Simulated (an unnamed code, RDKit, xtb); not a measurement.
# GaAlSiH3O: from the formula to a structure, part 2 of 2

Only the formula GaAlSiH3O is given (odd number of electrons). Aim: find the structure of lowest free energy at 298.15 K, then its properties.

xtb, the unnamed code and PySCF; isolated molecules. The steps go on from the part before.

## (8) Harmonic analysis of the finalists

The lowest few in one piece go on as finalists. Harmonic vibrations at PBE0-D3(BJ)/def2-SVP test each finalist and give the zero-point energy and the thermal terms. The first, c106a:

input.yaml

```yaml
crystal:
  periodic: [false, false, false]
  atoms:
    - {symbol: Al, position_ang: [-0.292416, 0.420990, 2.822799]}
    - {symbol: Ga, position_ang: [-0.893872, -2.808842, 4.080366]}
    - {symbol: O, position_ang: [-0.590960, -1.152958, 3.419898]}
    - {symbol: Si, position_ang: [-1.568321, 1.216846, 0.820878]}
    - {symbol: H, position_ang: [-2.565420, 2.249412, 1.259293]}
    - {symbol: H, position_ang: [-2.310081, 0.146222, 0.075400]}
    - {symbol: H, position_ang: [-0.633548, 1.888625, -0.139756]}
basis:
  gaussian:
    orbitals: def2-SVP
magnetization:
  spin_polarized: true
  initial_magnetization: 1
hamiltonian:
  xc: pbe0
  dispersion: d3bj
scf:
  lower_state_search: off
phonons: {}
```

Started as:

```sh
dft run input.yaml --threads 2 --pin off --max-ram 4350MiB --events-out events.jsonl --progress --plain --runs-dir runs
```

The log of the run, shortened:

```text
Warning: RAYON_NUM_THREADS=2 ignored (pool sized by the plan → 2); use --threads N
Functional definition: PBE0
  name "PBE0"
[...]
984 factors; integrals over basis functions are off by at most 2.6e-4 eV
[...]
mean field -68921.15764930 eV, -2532.8058271731 hartree, gradient 5.3e-6 eV, S^2 0.753806; 0 other end points of the search recorded, 0 dependent functions left out
[...]
reference -68921.15768048 eV, -2532.8058283190 hartree; 35, 34 occupied and 62, 63 virtual orbitals, 984 factors
[...]
984 factors; integrals over basis functions are off by at most 2.6e-4 eV
mean field -68921.15764691 eV, -2532.8058270854 hartree, gradient 1.5e-6 eV, S^2 0.753821; 0 other end points of the search recorded, 0 dependent functions left out
[...]
reference -68921.15767809 eV, -2532.8058282314 hartree; 35, 34 occupied and 62, 63 virtual orbitals, 984 factors
[...]
984 factors; integrals over basis functions are off by at most 2.6e-4 eV
[...]
Total energy: -68921.31652212 eV, -2532.8116656417 hartree
Atom 0 at    -0.292416     0.420990     2.822799 Å, force     0.001181     0.000427    -0.001595 eV/Å
Atom 1 at    -0.893872    -2.808842     4.080366 Å, force     0.000529    -0.002734     0.000274 eV/Å
Atom 2 at    -0.590960    -1.152958     3.419898 Å, force    -0.001736     0.002048     0.001160 eV/Å
Atom 3 at    -1.568321     1.216846     0.820878 Å, force     0.002340    -0.000447     0.002769 eV/Å
Atom 4 at    -2.565420     2.249412     1.259293 Å, force    -0.000438    -0.000505    -0.001652 eV/Å
Atom 5 at    -2.310081     0.146222     0.075400 Å, force    -0.000923     0.000835    -0.000568 eV/Å
Atom 6 at    -0.633548     1.888625    -0.139756 Å, force    -0.000953     0.000377    -0.000388 eV/Å
Dipole moment:     0.062240    -0.179813     0.176241 e Å
Vibrations: 15.85 39.38 93.37 148.69 303.79 376.35 420.14 447.95 831.81 925.90 929.66 964.20 2188.02 2201.64 2208.59 cm⁻¹, zero-point energy 0.749816 eV
Checks for a lower state left out: stability, starts, cluster_reference, orbital_swaps, neighbouring_geometries, increment
```

Run time: 63 s. Hardware: 2 threads of Intel Xeon 6975P-C (Granite Rapids), shared host.

## (9) Zero-point energy and free-energy terms

At 298.15 K and 1 atm, ideal gas, rigid rotor and harmonic oscillator:

| label | SMILES | spin | point group | lowest mode (cm⁻¹) | zero-point (kcal/mol) | G − E (kcal/mol) |
| --- | --- | --- | --- | --- | --- | --- |
| c106a | [SiH3][Al][O][Ga] | doublet | C1 | 15 | 17.3 | -5.9 |
| c867a | [SiH2][AlH][O][Ga] | doublet | Cs | 38 | 16.1 | -6.0 |
| c158ar | [O]1[AlH][GaH][SiH]1 ‡ | doublet | Cs | 130 | 16.6 | -3.3 |

Chiral structures get −RT ln 2 for their mirror image.

‡ marks the bonded skeleton alone, with all bonds drawn single: no Lewis structure was assigned that passes a check against the bond lengths.

## (10) Last filter: a higher level

Single points at CCSD(T)/def2-SVP + MP2/def2-TZVPP - MP2/def2-SVP on the refined geometries decide the order.

c106a, CCSD(T)/def2-SVP:

input.yaml, as its differences from that of step 8:

```diff
@@ -1 +1,4 @@
+basis:
+  gaussian:
+    orbitals: def2-SVP
 crystal:
@@ -10,5 +13,3 @@
     - {symbol: H, position_ang: [-0.633548, 1.888625, -0.139756]}
-basis:
-  gaussian:
-    orbitals: def2-SVP
+total_charge: 0
 magnetization:
@@ -16,7 +17,6 @@
   initial_magnetization: 1
-hamiltonian:
-  xc: pbe0
-  dispersion: d3bj
+correlation:
+  method: ccsd_t
+  frozen_orbitals: {Si: 5, O: 1, Ga: 9, Al: 5, H: 0}
 scf:
-  lower_state_search: off
-phonons: {}
+  omitted_lower_state_checks: [cluster_reference]
```

Started as:

```sh
dft run input.yaml --threads 2 --pin off --max-ram 4350MiB --events-out events.jsonl --progress --plain --runs-dir runs
```

The log of the run, shortened:

```text
Warning: RAYON_NUM_THREADS=2 ignored (pool sized by the plan → 2); use --threads N
Functional definition: HF
  name "HF"
[...]
926 factors; integrals over basis functions are off by at most 1.0e-3 eV
[...]
mean field -68852.87497370 eV, -2530.2964851287 hartree, gradient 5.2e-6 eV, S^2 0.760446; 4 other end points of the search recorded, 0 dependent functions left out
20 core orbitals not correlated: weight in the atoms' cores, before any rotation towards them, 1.000 or more for the frozen orbitals, at most 0.000 for the correlated occupied ones
reference -68852.87497370 eV, -2530.2964851287 hartree; 15, 14 occupied and 62, 63 virtual orbitals, 926 factors
second order -14.15337680 eV of doubles, -0.00000000 eV of singles
cycle   1  -14.12135863 eV  change    3.2e-2 eV  update   1.4e-1
[...]
cycle  11  -14.89653653 eV  change   -1.3e-5 eV  update   2.1e-5
perturbative correction -0.48002873 eV, -0.0176407304 hartree
Total energy: -68868.25153896 eV, -2530.8615634793 hartree
Checks for a lower state left out: cluster_reference
```

It took 12 s on 2 threads of Intel Xeon 6975P-C (Granite Rapids), shared host; peak memory 0.63 GiB.

## (11) c106a at MP2/def2-TZVPP

input.yaml, as its differences from that of step 10:

```diff
@@ -1,4 +1 @@
-basis:
-  gaussian:
-    orbitals: def2-SVP
 crystal:
@@ -13,3 +10,5 @@
     - {symbol: H, position_ang: [-0.633548, 1.888625, -0.139756]}
-total_charge: 0
+basis:
+  gaussian:
+    orbitals: def2-TZVPP
 magnetization:
@@ -18,5 +17,3 @@
 correlation:
-  method: ccsd_t
+  method: mp2
   frozen_orbitals: {Si: 5, O: 1, Ga: 9, Al: 5, H: 0}
-scf:
-  omitted_lower_state_checks: [cluster_reference]
```

Started as:

```sh
dft run input.yaml --threads 2 --pin off --max-ram 4350MiB --events-out events.jsonl --progress --plain --runs-dir runs
```

The log of the run, shortened:

```text
Warning: RAYON_NUM_THREADS=2 ignored (pool sized by the plan → 2); use --threads N
Functional definition: HF
  name "HF"
[...]
1249 factors; integrals over basis functions are off by at most 8.1e-4 eV
[...]
mean field -68867.37382304 eV, -2530.8293080143 hartree, gradient 1.4e-6 eV, S^2 0.763096; 5 other end points of the search recorded, 0 dependent functions left out
20 core orbitals not correlated: weight in the atoms' cores, before any rotation towards them, 1.000 or more for the frozen orbitals, at most 0.000 for the correlated occupied ones
reference -68867.37382304 eV, -2530.8293080143 hartree; 15, 14 occupied and 170, 171 virtual orbitals, 1249 factors
second order -16.76795494 eV of doubles, -0.00000000 eV of singles
Total energy: -68884.14177798 eV, -2531.4455189924 hartree
```

Wall time 13 s (2 threads of Intel Xeon 6975P-C (Granite Rapids), shared host); peak memory 0.6 GiB.

## (12) c867a at CCSD(T)/def2-SVP

input.yaml

```yaml
basis:
  gaussian:
    orbitals: def2-SVP
crystal:
  periodic: [false, false, false]
  atoms:
    - symbol: Al
      position_ang: [1.942679, 1.816578, 0.676288]
    - symbol: Ga
      position_ang: [-0.685558, 0.151769, 2.298531]
    - symbol: O
      position_ang: [0.671751, 0.987983, 1.452175]
    - symbol: Si
      position_ang: [2.342691, 4.090649, 1.262241]
    - symbol: H
      position_ang: [2.839939, 1.093293, -0.413375]
    - symbol: H
      position_ang: [1.565665, 4.867352, 2.275028]
    - symbol: H
      position_ang: [3.422084, 4.936192, 0.668023]
magnetization:
  spin_polarized: true
  initial_magnetization: 1
correlation:
  method: ccsd_t
  frozen_orbitals: {Si: 5, O: 1, Ga: 9, Al: 5, H: 0}
scf:
  omitted_lower_state_checks: [cluster_reference]
```

Started as:

```sh
dft run input.yaml --threads 2 --pin off --max-ram 4350MiB --events-out events.jsonl --progress --plain --runs-dir runs
```

The log of the run, shortened:

```text
Warning: RAYON_NUM_THREADS=2 ignored (pool sized by the plan → 2); use --threads N
Functional definition: HF
  name "HF"
[...]
926 factors; integrals over basis functions are off by at most 1.0e-3 eV
[...]
mean field -68852.84619916 eV, -2530.2954276838 hartree, gradient 3.0e-6 eV, S^2 0.764928; 2 other end points of the search recorded, 0 dependent functions left out
20 core orbitals not correlated: weight in the atoms' cores, before any rotation towards them, 1.000 or more for the frozen orbitals, at most 0.000 for the correlated occupied ones
reference -68852.84619916 eV, -2530.2954276838 hartree; 15, 14 occupied and 62, 63 virtual orbitals, 926 factors
second order -14.11631204 eV of doubles, -0.00000000 eV of singles
cycle   1  -14.12176184 eV  change   -5.4e-3 eV  update   1.3e-1
[...]
cycle  10  -14.87843520 eV  change    6.6e-6 eV  update   1.8e-5
perturbative correction -0.46350994 eV, -0.0170336761 hartree
Total energy: -68868.18814431 eV, -2530.8592337687 hartree
Checks for a lower state left out: cluster_reference
```

Run time: 11 s. Hardware: 2 threads of Intel Xeon 6975P-C (Granite Rapids), shared host; peak memory 0.63 GiB.

## (13) The ranking

Energies in kcal/mol from c106a; G adds the thermal terms to the CCSD(T)/def2-SVP + MP2/def2-TZVPP - MP2/def2-SVP energy. The columns left of the relaxed level are at the tight-binding geometries, except for labels with r, relaxed at the screening level.

| label | SMILES | spin | r2SCAN-D4/def2-SVP | PBE0-D3(BJ)/def2-SVP | HF/def2-SVP | MP2/def2-SVP | CCSD(T)/def2-SVP + MP2/def2-TZVPP - MP2/def2-SVP | G | share at equilibrium | T1 |
| --- | --- | --- | --- | --- | --- | --- | --- | --- | --- | --- |
| c106a | [SiH3][Al][O][Ga] | doublet | 0.0 | 0.0 | 0.0 | 0.0 | 0.0 | 0.0 | 97.1 % | 0.018 |
| c867a | [SiH2][AlH][O][Ga] | doublet | 3.7 | 2.4 | 0.7 | 1.5 | 2.2 | 2.1 | 2.9 % | 0.017 |
| c158ar | [O]1[AlH][GaH][SiH]1 ‡ | doublet | 10.0 | 14.9 | 28.4 | 18.1 | 12.7 | 15.3 | < 0.1 % | 0.019 |

‡ marks the bonded skeleton alone, with all bonds drawn single: no Lewis structure was assigned that passes a check against the bond lengths.

Lowest found: c106a, `[SiH3][Al][O][Ga]`, a doublet of point group C1. Bond lengths: Al1–O3 1.710 Å, Ga2–O3 1.808 Å, Al1–Si4 2.504 Å, Si4–H5 1.501 Å, Si4–H6 1.501 Å, Si4–H7 1.499 Å. Angles: Al1–O3–Ga2 179.0°, O3–Al1–Si4 118.9°, Al1–Si4–H5 108.9°, Al1–Si4–H6 115.0°, Al1–Si4–H7 109.7°, H5–Si4–H6 107.9°, H5–Si4–H7 107.0°, H6–Si4–H7 108.0°.

```xyz
7

Al   -0.2924    0.4210    2.8228
Ga   -0.8939   -2.8088    4.0804
O    -0.5910   -1.1530    3.4199
Si   -1.5683    1.2168    0.8209
H    -2.5654    2.2494    1.2593
H    -2.3101    0.1462    0.0754
H    -0.6335    1.8886   -0.1398
```

## (14) Density, orbitals and dipole (PBE0/def2-TZVPD)

input.yaml

```yaml
crystal:
  periodic: [false, false, false]
  atoms:
    - {symbol: Al, position_ang: [-0.292416, 0.420990, 2.822799]}
    - {symbol: Ga, position_ang: [-0.893872, -2.808842, 4.080366]}
    - {symbol: O, position_ang: [-0.590960, -1.152958, 3.419898]}
    - {symbol: Si, position_ang: [-1.568321, 1.216846, 0.820878]}
    - {symbol: H, position_ang: [-2.565420, 2.249412, 1.259293]}
    - {symbol: H, position_ang: [-2.310081, 0.146222, 0.075400]}
    - {symbol: H, position_ang: [-0.633548, 1.888625, -0.139756]}
basis:
  gaussian:
    orbitals: def2-TZVPD
hamiltonian:
  xc: {name: PBE0}
output:
  forces: true
  orbitals: {seedname: orbitals}
magnetization:
  spin_polarized: true
  initial_magnetization: 1
```

Started as:

```sh
dft run input.yaml --threads 2 --pin off --max-ram 4350MiB --events-out events.jsonl --progress --plain --runs-dir runs
```

The log of the run, shortened:

```text
Warning: RAYON_NUM_THREADS=2 ignored (pool sized by the plan → 2); use --threads N
Functional definition: PBE0
  name "PBE0"
[...]
1351 factors; their error is unknown
[...]
mean field -68935.51298062 eV, -2533.3333758689 hartree, gradient 3.3e-5 eV, S^2 0.754755; 0 other end points of the search recorded, 0 dependent functions left out
[...]
reference -68935.51302359 eV, -2533.3333774478 hartree; 35, 34 occupied and 172, 173 virtual orbitals, 1351 factors
Total energy: -68935.51302359 eV, -2533.3333774478 hartree
Atom 0 at    -0.292416     0.420990     2.822799 Å, force    -0.053609    -0.411763     0.187314 eV/Å
Atom 1 at    -0.893872    -2.808842     4.080366 Å, force     0.015656     0.068930    -0.025542 eV/Å
Atom 2 at    -0.590960    -1.152958     3.419898 Å, force     0.051959     0.346457    -0.145176 eV/Å
Atom 3 at    -1.568321     1.216846     0.820878 Å, force    -0.072754     0.047132    -0.107209 eV/Å
Atom 4 at    -2.565420     2.249412     1.259293 Å, force     0.089330    -0.094823    -0.048618 eV/Å
Atom 5 at    -2.310081     0.146222     0.075400 Å, force     0.062500     0.105080     0.058314 eV/Å
Atom 6 at    -0.633548     1.888625    -0.139756 Å, force    -0.093081    -0.061013     0.080916 eV/Å
Dipole moment:     0.042379    -0.206521     0.165481 e Å
```

It took 9.3 s on 2 threads of Intel Xeon 6975P-C (Granite Rapids), shared host; peak memory 0.83 GiB.

## (15) Frequencies after a tight-binding relaxation (GFN2-xTB)

start.xyz

```xyz
7
c106a
Al    -0.292416     0.420990     2.822799
Ga    -0.893872    -2.808842     4.080366
O     -0.590960    -1.152958     3.419898
Si    -1.568321     1.216846     0.820878
H     -2.565420     2.249412     1.259293
H     -2.310081     0.146222     0.075400
H     -0.633548     1.888625    -0.139756
```

Started as:

```sh
xtb start.xyz --gfn 2 --ohess tight --uhf 1
```

The log of the run, shortened:

```text
* xtb version 6.7.1
[...]
          :  # basis functions                  37          :
[...]
          :  # electrons                        19          :
[...]
          :  Hamiltonian                  GFN2-xTB          :
[...]
          :  net charge                          0          :
          :  unpaired electrons                  1          :
[...]
   *** convergence criteria satisfied after 13 iterations ***
[...]
   *** GEOMETRY OPTIMIZATION CONVERGED AFTER 25 ITERATIONS ***
[...]
   *** convergence criteria satisfied after 3 iterations ***
[...]
         ::                     SUMMARY                     ::
         :::::::::::::::::::::::::::::::::::::::::::::::::::::
         :: total energy              -9.659880864880 Eh    ::
         :: gradient norm              0.000269140474 Eh/a0 ::
         :: HOMO-LUMO gap              1.908881199954 eV    ::
         ::.................................................::
         :: SCC energy                -9.704330378969 Eh    ::
         :: -> isotropic ES            0.052680646188 Eh    ::
         :: -> anisotropic ES          0.005718084532 Eh    ::
         :: -> anisotropic XC          0.000198283656 Eh    ::
         :: -> dispersion             -0.004961025467 Eh    ::
         :: repulsion energy           0.044449514089 Eh    ::
         :: add. restraining           0.000000000000 Eh    ::
         :: total charge               0.000000000000 e     ::
         :::::::::::::::::::::::::::::::::::::::::::::::::::::
[...]
        10        1.0000           -0.2601088              -7.0779 (HOMO)
        11                         -0.1899587              -5.1690 (LUMO)
[...]
     #   Z          covCN         q      C6AA      α(0)
     1  13 Al       1.650     0.232   196.293    34.322
     2  31 Ga       0.787     0.353   320.594    45.802
     3   8 O        1.487    -0.520    23.471     6.532
     4  14 Si       3.620     0.346   101.722    19.356
     5   1 H        0.912    -0.148     7.576     4.305
     6   1 H        0.914    -0.113     6.059     3.850
     7   1 H        0.912    -0.151     7.759     4.357
[...]
          | TOTAL ENERGY               -9.659880864881 Eh   |
          | TOTAL ENTHALPY             -9.625874170114 Eh   |
          | TOTAL FREE ENERGY          -9.668830592125 Eh   |
          | GRADIENT NORM               0.000269129991 Eh/α |
[...]
```

## (16) The cation at the same geometry (PBE0/def2-TZVPD)

input.yaml, as its differences from that of step 14:

```diff
@@ -13,9 +13,4 @@
     orbitals: def2-TZVPD
+total_charge: 1
 hamiltonian:
-  xc: {name: PBE0}
-output:
-  forces: true
-  orbitals: {seedname: orbitals}
-magnetization:
-  spin_polarized: true
-  initial_magnetization: 1
+  xc: pbe0
```

Started as:

```sh
dft run input.yaml --threads 2 --pin off --max-ram 4350MiB --events-out events.jsonl --progress --plain --runs-dir runs
```

The log of the run:

```text
Warning: RAYON_NUM_THREADS=2 ignored (pool sized by the plan → 2); use --threads N
Functional definition: PBE0
  name "PBE0"
  parameter a = 0.25
  parameter kappa = 0.804
  parameter beta = 0.06672455060314922
  exchange = (1 - a)*pbe_x(kappa = kappa, mu = beta*pi^2/3) + a*exact_x
  correlation = pbe_c(beta = beta)
1351 factors; their error is unknown
mean field evaluation 1: about -68909.2534 eV, gradient 1.0e2 eV
mean field evaluation 2: about -68738.6367 eV, gradient 2.1e2 eV
mean field evaluation 4: about -68927.5286 eV, gradient 2.4e1 eV
mean field evaluation 8: about -68928.4348 eV, gradient 2.2e-1 eV
mean field evaluation 16: about -68928.6257 eV, gradient 3.2e-4 eV
mean field -68928.62566886 eV, -2533.0802718300 hartree, gradient 8.6e-5 eV, S^2 0.000000; 0 other end points of the search recorded, 0 dependent functions left out
reference -68928.62570656 eV, -2533.0802732155 hartree; 34, 34 occupied and 173, 173 virtual orbitals, 1351 factors
Total energy: -68928.62570656 eV, -2533.0802732155 hartree
```

Wall time 3.3 s (2 threads of Intel Xeon 6975P-C (Granite Rapids), shared host).

Difference from the parent: 6.89 eV. Only this spin of the product was run; a higher spin can lie lower.

## (17) The anion at the same geometry (PBE0/def2-TZVPD)

input.yaml, as its differences from that of step 16:

```diff
@@ -11,6 +11,5 @@
 basis:
-  gaussian:
-    orbitals: def2-TZVPD
-total_charge: 1
-hamiltonian:
-  xc: pbe0
+  gaussian: {orbitals: def2-TZVPD}
+total_charge: -1
+hamiltonian: {xc: pbe0}
+scf: {lower_state_search: off}
```

Started as:

```sh
dft run input.yaml --threads 2 --pin off --max-ram 4350MiB --events-out events.jsonl --progress --plain --runs-dir runs
```

The log of the run, shortened:

```text
Warning: RAYON_NUM_THREADS=2 ignored (pool sized by the plan → 2); use --threads N
Functional definition: PBE0
  name "PBE0"
[...]
1351 factors; their error is unknown
[...]
mean field -68936.33910465 eV, -2533.3637353668 hartree, gradient 6.8e-6 eV, S^2 0.000000; 0 other end points of the search recorded, 0 dependent functions left out
reference -68936.33914526 eV, -2533.3637368593 hartree; 35, 35 occupied and 172, 172 virtual orbitals, 1351 factors
Total energy: -68936.33914526 eV, -2533.3637368593 hartree
Checks for a lower state left out: stability, starts, cluster_reference, orbital_swaps, neighbouring_geometries, increment
```

Run time: 2.3 s. Hardware: 2 threads of Intel Xeon 6975P-C (Granite Rapids), shared host.

Parent less the species with the added electron: 0.83 eV.

## (18) The quartet at the same geometry (PBE0/def2-TZVPD)

input.yaml, as its differences from that of step 17:

```diff
@@ -11,5 +11,8 @@
 basis:
-  gaussian: {orbitals: def2-TZVPD}
-total_charge: -1
-hamiltonian: {xc: pbe0}
-scf: {lower_state_search: off}
+  gaussian:
+    orbitals: def2-TZVPD
+magnetization:
+  spin_polarized: true
+  initial_magnetization: 3
+hamiltonian:
+  xc: pbe0
```

Started as:

```sh
dft run input.yaml --threads 2 --pin off --max-ram 4350MiB --events-out events.jsonl --progress --plain --runs-dir runs
```

The log of the run:

```text
Warning: RAYON_NUM_THREADS=2 ignored (pool sized by the plan → 2); use --threads N
Functional definition: PBE0
  name "PBE0"
  parameter a = 0.25
  parameter kappa = 0.804
  parameter beta = 0.06672455060314922
  exchange = (1 - a)*pbe_x(kappa = kappa, mu = beta*pi^2/3) + a*exact_x
  correlation = pbe_c(beta = beta)
1351 factors; their error is unknown
mean field evaluation 1: about -68918.5617 eV, gradient 5.1e1 eV
mean field evaluation 2: about -68772.5181 eV, gradient 1.5e2 eV
mean field evaluation 4: about -68927.8724 eV, gradient 1.8e1 eV
mean field evaluation 8: about -68931.4980 eV, gradient 1.6e0 eV
mean field evaluation 16: about -68931.9059 eV, gradient 3.5e-2 eV
mean field evaluation 32: about -68931.9060 eV, gradient 6.1e-5 eV
mean field -68931.90597125 eV, -2533.2008207194 hartree, gradient 8.8e-6 eV, S^2 3.757659; 3 other end points of the search recorded, 0 dependent functions left out
reference -68931.90601290 eV, -2533.2008222500 hartree; 36, 33 occupied and 171, 174 virtual orbitals, 1351 factors
Total energy: -68931.90601290 eV, -2533.2008222500 hartree
```

It took 26 s on 2 threads of Intel Xeon 6975P-C (Granite Rapids), shared host; peak memory 1.2 GiB.

It lies 3.61 eV above the doublet.

## (19) What came out

The summary covers parts 1 to 2.

| quantity | value |
| --- | --- |
| lowest structure found | [SiH3][Al][O][Ga], doublet, C1 |
| next finalist | [SiH2][AlH][O][Ga], doublet, 2.1 kcal/mol higher in G |
| share at equilibrium, among the finalists | 97.1 % |
| funnel | 126 starts, 57 minima at GFN2-xTB, 12 screening runs, 3 rescued, 4 relaxed, 3 ranked |
| harmonic wavenumbers, lowest and highest (PBE0-D3(BJ)/def2-SVP) | 15 and 2209 cm⁻¹ |
| rotational constants, same geometry | 0.3297, 0.02559, 0.02395 cm⁻¹ |
| dipole moment (PBE0/def2-TZVPD) | 1.29 D |
| HOMO energy (highest over α and β) (PBE0/def2-TZVPD) | -5.11 eV |
| LUMO energy (lowest over α and β) (PBE0/def2-TZVPD) | -2.15 eV |
| vertical ionisation energy (to the singlet cation) | 6.89 eV |
| vertical electron affinity | 0.83 eV |
| vertical quartet less doublet | +3.61 eV |

`[SiH3][Al][O][Ga]` comes out lowest. The margin, 2.1 kcal/mol, is modest. r2SCAN-D4/def2-SVP, PBE0-D3(BJ)/def2-SVP, HF/def2-SVP and MP2/def2-SVP already put its bonding pattern lowest among the structures in one piece. One minimum inside the window was never screened. Lowest found is not proven lowest: the search is finite, and each finalist counts with one conformer. Patterns outside the rules of the enumeration were met only by chance.
